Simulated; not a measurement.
# Al3Co2Ru: properties of a relaxed candidate, part 2 of 4

This session takes a relaxed cell of Al3Co2Ru and sets out to see whether it has a gap, which orbitals make up the states near it and how charge is shared, tighten the relaxation, test it by its phonons and get its elastic tensor.

DFT PBE, scalar-relativistic, plane waves, PAW.

**4. Relaxing to 0.001 eV/Å, on the response runs' mesh and smearing**

Input file input.yaml:

```yaml
crystal:
  lattice:
    - [2.9139124931, 0.0, 0.0]
    - [0.0, 2.9139124931, 0.0]
    - [0.0, 0.0, 8.7060118323]
  atoms:
    - { symbol: Al, position: [0.0, 0.0, 0.8259563453] }
    - { symbol: Al, position: [0.0, 0.0, 0.1740436547] }
    - { symbol: Al, position: [0.0, 0.0, 0.5] }
    - { symbol: Co, position: [0.5, 0.5, 0.3396694641] }
    - { symbol: Co, position: [0.5, 0.5, 0.6603305359] }
    - { symbol: Ru, position: [0.5, 0.5, 0.0] }
basis:
  ecutwfc: 420
kpoints:
  mp_grid: { grid: [12, 12, 6] }
hamiltonian:
  xc: pbe
scf:
  occupations: { method: fermi_dirac, width: 0.15 }
output:
  forces: true
  stress: true
  eigenvalues: true
relax:
  adjacent_minimum: "off"
  f_tol: 0.001
  max_steps: 60
  cell: { stress_tol: 0.01 }
```

Started as:

```sh
$ dft run input.yaml --threads 1 --pin off --max-ram 2560MiB --backend cpu --events-out ev --progress --plain --runs-dir out
```

The log of the run:

```text
Warning: RAYON_NUM_THREADS=1 ignored (pool sized by the plan → 1); use --threads N
band count auto-derived: 37 (N_el = 59.0; filled up to band 30; 36 by the electrons, moments and atoms)
Engine: dft, x86_64-unknown-linux-gnu
Pseudopotentials: kind: paw
Pseudopotential: Al, paw, valence charge 3, recommended cutoff 420 eV (normal), Al.paw
Pseudopotential: Co, paw, valence charge 17, recommended cutoff 420 eV (normal), Co.paw
Pseudopotential: Ru, paw, valence charge 16, recommended cutoff 420 eV (normal), Ru.paw
Functional definition: PBE
  parameter kappa = 0.804
  parameter beta = 0.06672455060314922
  exchange = pbe_x(kappa = kappa, mu = beta*pi^2/3)
  correlation = pbe_c(beta = beta)
Crystal: 6 atoms, lattice volume = 73.922 Å³
Basis set: ecut = 420 eV, 1417 PW (Γ), exchange–correlation on 40×40×120 points (8 copies of the dense FFT grid, shifted against one another)
Bands: 37, of which v1, the nominal top of the filled ones, is band 30 counted from 1 (29 counted from 0)
Symmetry: 16 space group operations
Space group: P4/mmm (ITA 123), of the structure as read, at distance tolerance 4.2e-5 Å
k-points: 112 of 864
Non-local potential: Al, projectors of the file, l = 0: 2, l = 1: 2, l = 2: 1
Non-local potential: Co, projectors of the file, l = 0: 3, l = 1: 2, l = 2: 3, l = 3: 1
Non-local potential: Ru, projectors of the file, l = 0: 3, l = 1: 2, l = 2: 2, l = 3: 1
PAW form: soft (Blöchl's): semilocal exchange-correlation on the pseudo side does not see the compensation charge
PAW one-centre angular grid: Al, 110 points (default); XC on 64 Gauss nodes
PAW one-centre angular grid: Co, 590 points (default); XC on 64 Gauss nodes
PAW one-centre angular grid: Ru, 590 points (default); XC on 64 Gauss nodes
Initial density: superposition of atomic densities (neutral atoms: chi_scale 0, normalization atom), corrected by the library's trained network
Initial wavefunctions: pseudopotential atomic-orbital guess
Functional: x = pbe(κ = 0.804, μ = 0.2195149727645171), c = pbe(β = 0.06672455060314922)
SCF iter   1: F=—  HF=-17747.221775 eV  |F-HF|=—  |Δ(HF+E_count)|=         —  Δρ=8.38e-3  dr2=4.20e-2  ethr=1.77e-3  ⟨swp⟩=7.2  Hψ=17659  notcnv=0  defer=1
preconditioner: auto → Kerker (q_TF=auto, 2.628 Å⁻¹)  [metal: Δε(μ)=0.010 eV  Ē_g=6.309 eV  σ=0.150 eV  W_gap=0.02  n_scr=26 (ndim 8)  ℏωp=25.6 eV  f_vac=0.000  D(μ)=2.91/eV (n_scr^D=26)]
SCF iter   2: F=—  HF=-17747.218825 eV  |F-HF|=—  |Δ(HF+E_count)|=   2.95e-3  Δρ=3.76e-3  dr2=9.55e-3  ethr=7.12e-5  ⟨swp⟩=1.0  Hψ=5043  notcnv=0  defer=1
SCF iter   3: F=—  HF=-17747.218009 eV  |F-HF|=—  |Δ(HF+E_count)|=   8.16e-4  Δρ=5.68e-4  dr2=1.83e-4  ethr=1.62e-5  ⟨swp⟩=1.1  Hψ=4153  notcnv=0  defer=1
SCF iter   4: F=—  HF=-17747.218004 eV  |F-HF|=—  |Δ(HF+E_count)|=   5.86e-6  Δρ=1.74e-4  dr2=4.71e-5  ethr=3.11e-7  ⟨swp⟩=2.0  Hψ=6722  notcnv=0  defer=1
SCF iter   5: F=—  HF=-17747.218039 eV  |F-HF|=—  |Δ(HF+E_count)|=   3.59e-5  Δρ=1.11e-4  dr2=1.55e-5  ethr=7.98e-8  ⟨swp⟩=2.4  Hψ=6366  notcnv=0  defer=1
SCF iter   6: F=—  HF=-17747.218038 eV  |F-HF|=—  |Δ(HF+E_count)|=   1.85e-6  Δρ=3.35e-5  dr2=1.47e-6  ethr=2.62e-8  ⟨swp⟩=1.1  Hψ=4141  notcnv=0  defer=1
SCF iter   7: F=-17747.218037 eV  HF=-17747.218037 eV  |F-HF|=5.40e-8  |Δ(HF+E_count)|=   2.28e-7  Δρ=1.17e-5  dr2=5.90e-8  ethr=1.69e-10  ⟨swp⟩=3.9  Hψ=16946  notcnv=0
the search or the solves at the SCF's close seem to have found levels that the self-consistency loop had missed (the run counts 1). By its estimate they hold under 1e-12 electrons; where the run keeps them, the occupations were computed again with them
SCF 1 converged in 7 iterations: F = -17747.218037 eV  dr2 = 5.90e-8
relax step   1: F+E_penalty+E_count = -17747.21803724 eV  Δ(F+E_penalty+E_count) = +0.000e0 eV  max|allowed force component| = 6.471e-2 eV/Å  Δτ_max = 0.0000 Å  P = +0.410 GPa  Ω = 73.922 Å³  (7 SCF iters, dr2 threshold 1.00e-7 eV, accepted)
Crystal: 6 atoms, lattice volume = 74.065 Å³
Initial density: handed on by an earlier stage of this run
Initial wavefunctions: those handed on with the density
iter 1 solved again at ethr=2.08e-6 eV; its pass at ethr=3.10e-3 eV (dr2=1.23e-3 eV) is discarded
SCF iter   1: F=—  HF=-17747.218843 eV  |F-HF|=—  |Δ(HF+E_count)|=         —  Δρ=9.74e-4  dr2=1.30e-3  ethr=2.08e-6  ⟨swp⟩=2.1  Hψ=18720  notcnv=0
preconditioner: auto → Kerker (q_TF=auto, 2.627 Å⁻¹)  [metal: Δε(μ)=0.001 eV  Ē_g=6.298 eV  σ=0.150 eV  W_gap=0.00  n_scr=26 (ndim 8)  ℏωp=25.5 eV  f_vac=0.000  D(μ)=3.03/eV (n_scr^D=26)]
SCF iter   2: F=—  HF=-17747.218799 eV  |F-HF|=—  |Δ(HF+E_count)|=   4.39e-5  Δρ=4.26e-4  dr2=4.42e-4  ethr=2.08e-6  ⟨swp⟩=1.0  Hψ=4144  notcnv=0
SCF iter   3: F=—  HF=-17747.218781 eV  |F-HF|=—  |Δ(HF+E_count)|=   1.77e-5  Δρ=1.28e-4  dr2=4.28e-5  ethr=7.49e-7  ⟨swp⟩=1.0  Hψ=4146  notcnv=0
SCF iter   4: F=—  HF=-17747.218778 eV  |F-HF|=—  |Δ(HF+E_count)|=   2.89e-6  Δρ=6.43e-5  dr2=2.88e-6  ethr=7.26e-8  ⟨swp⟩=1.0  Hψ=4144  notcnv=0
SCF iter   5: F=—  HF=-17747.218778 eV  |F-HF|=—  |Δ(HF+E_count)|=   4.53e-7  Δρ=3.20e-5  dr2=6.21e-7  ethr=4.88e-9  ⟨swp⟩=2.0  Hψ=5562  notcnv=0
SCF iter   6: F=-17747.218777 eV  HF=-17747.218777 eV  |F-HF|=2.32e-8  |Δ(HF+E_count)|=   6.73e-8  Δρ=5.14e-6  dr2=3.14e-8  ethr=1.02e-9  ⟨swp⟩=5.2  Hψ=15870  notcnv=0
SCF 2 converged in 6 iterations: F = -17747.218777 eV  dr2 = 3.14e-8
relax step   2: F+E_penalty+E_count = -17747.21877747 eV  Δ(F+E_penalty+E_count) = -7.402e-4 eV  max|allowed force component| = 6.571e-3 eV/Å  Δτ_max = 0.0042 Å  P = +0.011 GPa  Ω = 74.065 Å³  energy of the carried Pulay correction = -8.536e-5 eV  (6 SCF iters, dr2 threshold 6.00e-7 eV, accepted)
Crystal: 6 atoms, lattice volume = 74.068 Å³
iter 1 solved again at ethr=7.28e-9 eV; its pass at ethr=3.10e-3 eV (dr2=4.30e-6 eV) is discarded
SCF iter   1: F=—  HF=-17747.218773 eV  |F-HF|=—  |Δ(HF+E_count)|=         —  Δρ=6.25e-5  dr2=4.31e-6  ethr=7.28e-9  ⟨swp⟩=2.0  Hψ=18366  notcnv=0
preconditioner: auto → Kerker (q_TF=auto, 2.627 Å⁻¹)  [metal: Δε(μ)=0.006 eV  Ē_g=6.303 eV  σ=0.150 eV  W_gap=0.01  n_scr=26 (ndim 8)  ℏωp=25.5 eV  f_vac=0.000  D(μ)=3.02/eV (n_scr^D=26)]
SCF iter   2: F=—  HF=-17747.218784 eV  |F-HF|=—  |Δ(HF+E_count)|=   1.09e-5  Δρ=3.34e-5  dr2=1.86e-6  ethr=7.28e-9  ⟨swp⟩=2.0  Hψ=4842  notcnv=0
SCF iter   3: F=—  HF=-17747.218784 eV  |F-HF|=—  |Δ(HF+E_count)|=   3.08e-7  Δρ=9.16e-6  dr2=1.12e-7  ethr=3.15e-9  ⟨swp⟩=2.1  Hψ=5140  notcnv=0
SCF iter   4: F=—  HF=-17747.218784 eV  |F-HF|=—  |Δ(HF+E_count)|=   1.75e-8  Δρ=2.80e-6  dr2=1.13e-8  ethr=1.91e-10  ⟨swp⟩=2.2  Hψ=5594  notcnv=0
iter 5 did not close the SCF: its close was put off for the readings that it lacked (scf_convergence_deferred on its scf_iter line)
SCF iter   5: F=-17747.218784 eV  HF=-17747.218784 eV  |F-HF|=2.43e-9  |Δ(HF+E_count)|=   1.58e-9  Δρ=1.54e-6  dr2=2.42e-9  ethr=1.91e-11  ⟨swp⟩=2.3  Hψ=5697  notcnv=0
SCF iter   6: F=-17747.218784 eV  HF=-17747.218784 eV  |F-HF|=4.37e-11  |Δ(HF+E_count)|=  2.15e-10  Δρ=4.01e-7  dr2=8.62e-11  ethr=4.11e-12  ⟨swp⟩=2.0  Hψ=12299  notcnv=0
SCF 3 converged in 6 iterations: F = -17747.218784 eV  dr2 = 8.62e-11
relax step   3: F+E_penalty+E_count = -17747.21878379 eV  Δ(F+E_penalty+E_count) = -6.324e-6 eV  max|allowed force component| = 3.988e-3 eV/Å  Δτ_max = 0.0002 Å  P = +0.001 GPa  Ω = 74.068 Å³  energy of the carried Pulay correction = -8.727e-5 eV  (6 SCF iters, dr2 threshold 1.02e-8 eV, accepted)
Crystal: 6 atoms, lattice volume = 74.067 Å³
iter 1 solved again at ethr=7.63e-9 eV; its pass at ethr=3.10e-3 eV (dr2=4.50e-6 eV) is discarded
SCF iter   1: F=—  HF=-17747.218776 eV  |F-HF|=—  |Δ(HF+E_count)|=         —  Δρ=5.82e-5  dr2=4.29e-6  ethr=7.63e-9  ⟨swp⟩=2.2  Hψ=15944  notcnv=0
SCF iter   2: F=—  HF=-17747.218786 eV  |F-HF|=—  |Δ(HF+E_count)|=   1.08e-5  Δρ=3.42e-5  dr2=2.02e-6  ethr=7.27e-9  ⟨swp⟩=2.0  Hψ=4753  notcnv=0
SCF iter   3: F=—  HF=-17747.218786 eV  |F-HF|=—  |Δ(HF+E_count)|=   4.21e-7  Δρ=1.12e-5  dr2=9.57e-8  ethr=3.42e-9  ⟨swp⟩=2.0  Hψ=5664  notcnv=0
SCF iter   4: F=—  HF=-17747.218786 eV  |F-HF|=—  |Δ(HF+E_count)|=   9.04e-9  Δρ=2.67e-6  dr2=9.98e-9  ethr=1.62e-10  ⟨swp⟩=1.8  Hψ=5069  notcnv=0
SCF iter   5: F=—  HF=-17747.218786 eV  |F-HF|=—  |Δ(HF+E_count)|=   1.95e-9  Δρ=1.27e-6  dr2=2.48e-9  ethr=1.69e-11  ⟨swp⟩=2.4  Hψ=5881  notcnv=0
SCF iter   6: F=-17747.218786 eV  HF=-17747.218786 eV  |F-HF|=7.64e-11  |Δ(HF+E_count)|=  2.55e-10  Δρ=3.35e-7  dr2=1.05e-10  ethr=1.68e-12  ⟨swp⟩=4.0  Hψ=12943  notcnv=0
SCF 4 converged in 6 iterations: F = -17747.218786 eV  dr2 = 1.05e-10
relax step   4: F+E_penalty+E_count = -17747.21878599 eV  Δ(F+E_penalty+E_count) = -2.194e-6 eV  max|allowed force component| = 3.972e-4 eV/Å  Δτ_max = 0.0003 Å  P = +0.002 GPa  Ω = 74.067 Å³  energy of the carried Pulay correction = -8.666e-5 eV  (6 SCF iters, dr2 threshold 9.94e-10 eV, accepted)
Initial wavefunctions: pseudopotential atomic-orbital guess (no wavefunctions were taken with the density)
iter 1 solved again at ethr=9.84e-7 eV; its pass at ethr=3.10e-3 eV (dr2=5.80e-4 eV) is discarded
SCF iter   1: F=—  HF=-17747.218850 eV  |F-HF|=—  |Δ(HF+E_count)|=         —  Δρ=1.41e-5  dr2=5.02e-8  ethr=9.84e-7  ⟨swp⟩=2.8  Hψ=26013  notcnv=0
eigensolver tolerance schedule: the retry pair's looser diagonalisation over-reported the residual by 11563.85 of it (diagonalisation noise at an unbounded share of the residual, at the tolerance the schedule requests for it); recorded, not acted on — ethr = c·dr2/N_el stays at c = 1.0e-1
SCF iter   2: F=—  HF=-17747.218864 eV  |F-HF|=—  |Δ(HF+E_count)|=   1.38e-5  Δρ=4.56e-6  dr2=3.92e-9  ethr=8.51e-11  ⟨swp⟩=3.1  Hψ=9982  notcnv=0
SCF iter   3: F=—  HF=-17747.218864 eV  |F-HF|=—  |Δ(HF+E_count)|=   5.90e-9  Δρ=2.51e-6  dr2=1.50e-9  ethr=6.64e-12  ⟨swp⟩=2.1  Hψ=6194  notcnv=0
SCF iter   4: F=—  HF=-17747.218864 eV  |F-HF|=—  |Δ(HF+E_count)|=   1.79e-9  Δρ=5.03e-7  dr2=1.31e-10  ethr=2.54e-12  ⟨swp⟩=1.1  Hψ=4505  notcnv=0
SCF iter   5: F=—  HF=-17747.218864 eV  |F-HF|=—  |Δ(HF+E_count)|=  5.09e-11  Δρ=2.21e-7  dr2=4.10e-11  ethr=1.00e-12  ⟨swp⟩=1.0  Hψ=4144  notcnv=0
SCF iter   6: F=—  HF=-17747.218864 eV  |F-HF|=—  |Δ(HF+E_count)|=    0.00e0  Δρ=1.07e-7  dr2=9.13e-12  ethr=1.00e-12  ⟨swp⟩=1.0  Hψ=4144  notcnv=0
iter 7 did not close the SCF: its close was put off for the readings that it lacked (scf_convergence_deferred on its scf_iter line)
SCF iter   7: F=-17747.218864 eV  HF=-17747.218864 eV  |F-HF|=0.00e0  |Δ(HF+E_count)|=  7.28e-12  Δρ=3.34e-8  dr2=9.53e-13  ethr=1.00e-12  ⟨swp⟩=1.0  Hψ=4144  notcnv=0
iter 8 did not close the SCF: its close was put off for the readings that it lacked (scf_convergence_deferred on its scf_iter line)
SCF iter   8: F=-17747.218864 eV  HF=-17747.218864 eV  |F-HF|=3.64e-12  |Δ(HF+E_count)|=  3.64e-12  Δρ=7.21e-9  dr2=3.26e-14  ethr=1.00e-12  ⟨swp⟩=1.0  Hψ=4144  notcnv=0
iter 9 did not close the SCF: its close was put off for the readings that it lacked (scf_convergence_deferred on its scf_iter line)
SCF iter   9: F=-17747.218864 eV  HF=-17747.218864 eV  |F-HF|=3.64e-12  |Δ(HF+E_count)|=  7.28e-12  Δρ=3.53e-9  dr2=7.35e-15  ethr=1.00e-12  ⟨swp⟩=1.0  Hψ=4144  notcnv=0
iter 10 did not close the SCF: its close was put off for the readings that it lacked (scf_convergence_deferred on its scf_iter line)
SCF iter  10: F=-17747.218864 eV  HF=-17747.218864 eV  |F-HF|=0.00e0  |Δ(HF+E_count)|=  3.64e-12  Δρ=6.28e-10  dr2=2.47e-16  ethr=1.00e-12  ⟨swp⟩=1.0  Hψ=4144  notcnv=0
SCF iter  11: F=-17747.218864 eV  HF=-17747.218864 eV  |F-HF|=3.64e-12  |Δ(HF+E_count)|=  3.64e-12  Δρ=1.86e-10  dr2=1.70e-17  ethr=1.00e-12  ⟨swp⟩=1.7  Hψ=8907  notcnv=0
SCF 5 converged in 11 iterations: F = -17747.218864 eV  dr2 = 1.70e-17
relax step   5: F+E_penalty+E_count = -17747.21886375 eV  Δ(F+E_penalty+E_count) = -7.776e-5 eV  max|allowed force component| = 3.826e-4 eV/Å  Δτ_max = 0.0000 Å  P = +0.003 GPa  Ω = 74.067 Å³  stress off target by 3.48e-3 GPa  SCF on the basis re-selected at this cell (its energy is not comparable with the rows above)  (11 SCF iters)
basis re-selected at this cell: Δ(F+E_penalty+E_count) = -7.776e-5 eV, ΔP = +0.001 GPa vs the last step (what re-selecting the basis moved, of the pressure what is left beyond the Pulay correction that the steps carried, after the strain that the cell walked since its last selection, with what the two solves' SCF thresholds leave and, on support functions, any second-order correction that the steps lacked; it is no measure of the basis error at this ecutwfc). This SCF's stress stands 3.48e-3 GPa from its target on what of the cell is left free (relax.cell.stress_tol is 1.00e-2 GPa) and its largest allowed force component is 3.83e-4 eV/Å (relax.f_tol is 1.00e-3 eV/Å): within both
SCF converged after 11 iterations
Free energy (F): -17747.218864 eV
Harris-Foulkes:  -17747.218864 eV  (|F-HF|=3.64e-12)
Internal energy: -17746.981407 eV  (E = F + TS)
E sigma→0 (E₀):  -17747.100135 eV
Entropy (-TS):   -0.237457 eV (-39.576 meV/atom)
Fermi energy:    14.772430 eV
--- Per-component energies (eV) ---
  E_band       = -693.929723
  E_kinetic    = 1508.302103
  E_local      = -9272.575327  (includes V_loc(G=0)·N_el)
  E_nonlocal   = 1288.113420
  E_hartree    = 3873.418468
  E_xc         = -633.092054
  E_vxc        = -743.517212  (∫ρ·V_xc dr)
  E_paw        = -7899.558551  (= ΣΔE_a)
  E_vpaw       = -1221.089595  (= ΣTr[D̂ρ^β])
  E_aug_tail   = -0.000049  (compensation charges beyond the density's cutoff)
  E_ewald      = -6611.589418
  E_smearing   = -0.237457  (= −TS)
  E_closure    = -0.000000  (closes the sum)
  Σ components = -17747.218864   (vs F -17747.218864, Δ=0.00e0)
--- Forces (eV/Å), atoms counted from 1 ---
  atom   1  Al     0.00000000     0.00000000    -0.00038262
  atom   2  Al     0.00000000     0.00000000     0.00038262
  atom   3  Al    -0.00000000    -0.00000000     0.00000000
  atom   4  Co     0.00000000     0.00000000     0.00004109
  atom   5  Co     0.00000000     0.00000000    -0.00004109
  atom   6  Ru     0.00000000     0.00000000     0.00000000
  max |Σ_I F_I| component: 6.78e-21 eV/Å
--- Stress (GPa, compression-positive) ---
        0.003479       0.000000       0.000000
        0.000000       0.003479       0.000000
        0.000000       0.000000       0.001850
  P = ⅓ Tr σ = 0.0029 GPa (0.029 kbar)
--- Band table (eV; the first three rows and the last of 112) ---
  k-point 0: bands = ["-79.7387", "-79.7367", "-57.0823", "-43.0465", "-43.0465", "-43.0443", "-43.0443", "-43.0413", "-43.0142", "-27.1608", "-27.0153", "-27.0153", "4.2997", "6.2803", "6.5033", "10.4232", "11.1193", "11.2481", "11.9564", "12.3033", "12.5757", "13.4378", "13.4378", "13.5153", "13.5153", "14.0947", "14.1684", "14.3942", "14.3942", "15.1870", "15.7174", "16.4742", "20.5726", "20.5726", "20.9200", "22.6859", "23.2141"]
  k-point 1: bands = ["-79.7388", "-79.7367", "-57.0823", "-43.0465", "-43.0465", "-43.0443", "-43.0443", "-43.0413", "-43.0142", "-27.1608", "-27.0153", "-27.0153", "4.3542", "5.7904", "7.0798", "10.0676", "11.2460", "11.2504", "12.0078", "12.2864", "12.5910", "13.3442", "13.3442", "13.6452", "13.6452", "14.0953", "14.1678", "14.3527", "14.3527", "15.1871", "15.6629", "16.7403", "20.5181", "20.6626", "20.6626", "22.6226", "22.6226"]
  k-point 2: bands = ["-79.7388", "-79.7367", "-57.0823", "-43.0466", "-43.0466", "-43.0443", "-43.0443", "-43.0413", "-43.0142", "-27.1608", "-27.0153", "-27.0153", "4.5077", "5.3144", "7.8195", "9.3797", "11.2548", "11.3559", "12.0966", "12.2566", "12.6174", "13.2663", "13.2663", "13.8228", "13.8228", "14.0965", "14.1665", "14.2428", "14.2428", "15.1872", "15.6037", "17.3522", "19.6796", "20.9132", "20.9132", "22.0001", "22.0001"]
  k-point 111: bands = ["-79.7346", "-79.7325", "-57.0396", "-43.0752", "-43.0752", "-43.0727", "-43.0727", "-43.0354", "-43.0090", "-27.2479", "-27.2479", "-27.1042", "9.0137", "10.0014", "10.5240", "10.5240", "10.9391", "11.5502", "11.5502", "12.1484", "12.1484", "12.3972", "12.5377", "14.4739", "14.4739", "14.6628", "14.6878", "14.8003", "14.8003", "15.0772", "16.5505", "17.1047", "17.8192", "17.8662", "17.9381", "17.9381", "18.3646"]
--- Relaxed structure (4 steps of the walk, 4 accepted, 1 SCFs on fresh bases) ---
  F+E_penalty+E_count = -17747.21886375 eV   max|allowed force component| = 3.826e-4 eV/Å   (the final SCF, on the basis selected at the relaxed cell)
  cell:  # Å, volume = 74.0674 Å³
    - [2.9191240302897103, 6.685946658934413e-35, 0.0]
    - [6.790414575480264e-35, 2.9191240302897103, 0.0]
    - [0.0, 0.0, 8.692044855287195]
  atoms:
    - { symbol: Al, position: [6.142552561514565e-36, -4.370248648187917e-39, 0.8254589643649012] }
    - { symbol: Al, position: [6.134484410164064e-36, -2.827214702404635e-37, 0.17454103563509885] }
    - { symbol: Al, position: [-1.4608732711973343e-35, 1.6536348538797147e-36, 0.5] }
    - { symbol: Co, position: [0.5, 0.5, 0.33973714718705617] }
    - { symbol: Co, position: [0.5, 0.5, 0.6602628528129438] }
    - { symbol: Ru, position: [0.5, 0.5, 0.0] }
```

It took 85 s on 1 thread of Intel Xeon at 2.70GHz, shared host; peak memory 0.56 GiB.

Step by step:

```
step  energy from step 1 (eV/cell)  largest force component (eV/Å)  pressure (GPa)  volume (Å³)
   1                        0.0000                          0.0647            0.41        73.92
   2                       -0.0007                          0.0066            0.01        74.07
   3                       -0.0007                          0.0040            0.00        74.07
   4                       -0.0007                          0.0004            0.00        74.07
   5                       -0.0008                          0.0004            0.00        74.07
```

Step 1 is the start. Step 5 repeats the geometry before it on a plane-wave basis chosen anew for that cell, so its energy need not be comparable with the rows above.

|  | before | after | change |
| --- | --- | --- | --- |
| a (Å) | 2.914 | 2.919 | +0.2 % |
| b (Å) | 2.914 | 2.919 | +0.2 % |
| c (Å) | 8.706 | 8.692 | -0.2 % |
| volume (Å³/atom) | 12.32 | 12.34 | +0.2 % |
| shortest distance (Å) | 2.489 | 2.490 | +0.1 % |
| space group (0.01 Å) | P4/mmm | P4/mmm | same |

Forces and stress were held to the start's 16 operations: a distortion of lower symmetry was not tested.

**5. The same system, input altered**

input.yaml: that of step 4 with these lines changed.

```diff
@@ -13,3 +13,3 @@
 basis:
-  ecutwfc: 420
+  ecutwfc: 30
 kpoints:
@@ -20,6 +20,7 @@
   occupations: { method: fermi_dirac, width: 0.15 }
+  max_iter: 50
 output:
   forces: true
+  eigenvalues: true
   stress: true
-  eigenvalues: true
 relax:
```

Started as:

```sh
$ dft run input.yaml --threads 1 --pin off --max-ram 2560MiB --backend cpu --events-out ev --progress --plain --runs-dir out
```

The log of the run:

```text
Error: inconsistent input (basis.ecutwfc, kpoints): the smallest per-k basis holds n_pw = 24 plane waves (k-point 3, counted from 0 among those solved) but the deck needs at least 31 band(s) per channel, and no run solves more bands than the smallest per-k basis has plane waves; raise basis.ecutwfc until the smallest per-k basis, which caps the automatic band count, holds at least 31 plane waves
```

It took 0.16 s on 1 thread of Intel Xeon at 2.70GHz, shared host; peak memory 0.085 GiB.

**6. Diagnosis**

Nothing was computed: the input was turned down at the start. Its message: «inconsistent input (basis.ecutwfc, kpoints): the smallest per-k basis holds n_pw = 24 plane waves (k-point 3, counted from 0 among those solved) but the deck needs at least 31 band(s) per channel ...»

In the input, basis.ecutwfc is 30. The cutoff lies far under what these potentials need. At this value the smallest basis holds 24 plane waves, fewer than the 31 bands to be solved.

Remedy: set basis.ecutwfc to 420.

(Continued in part 3 of 4.)
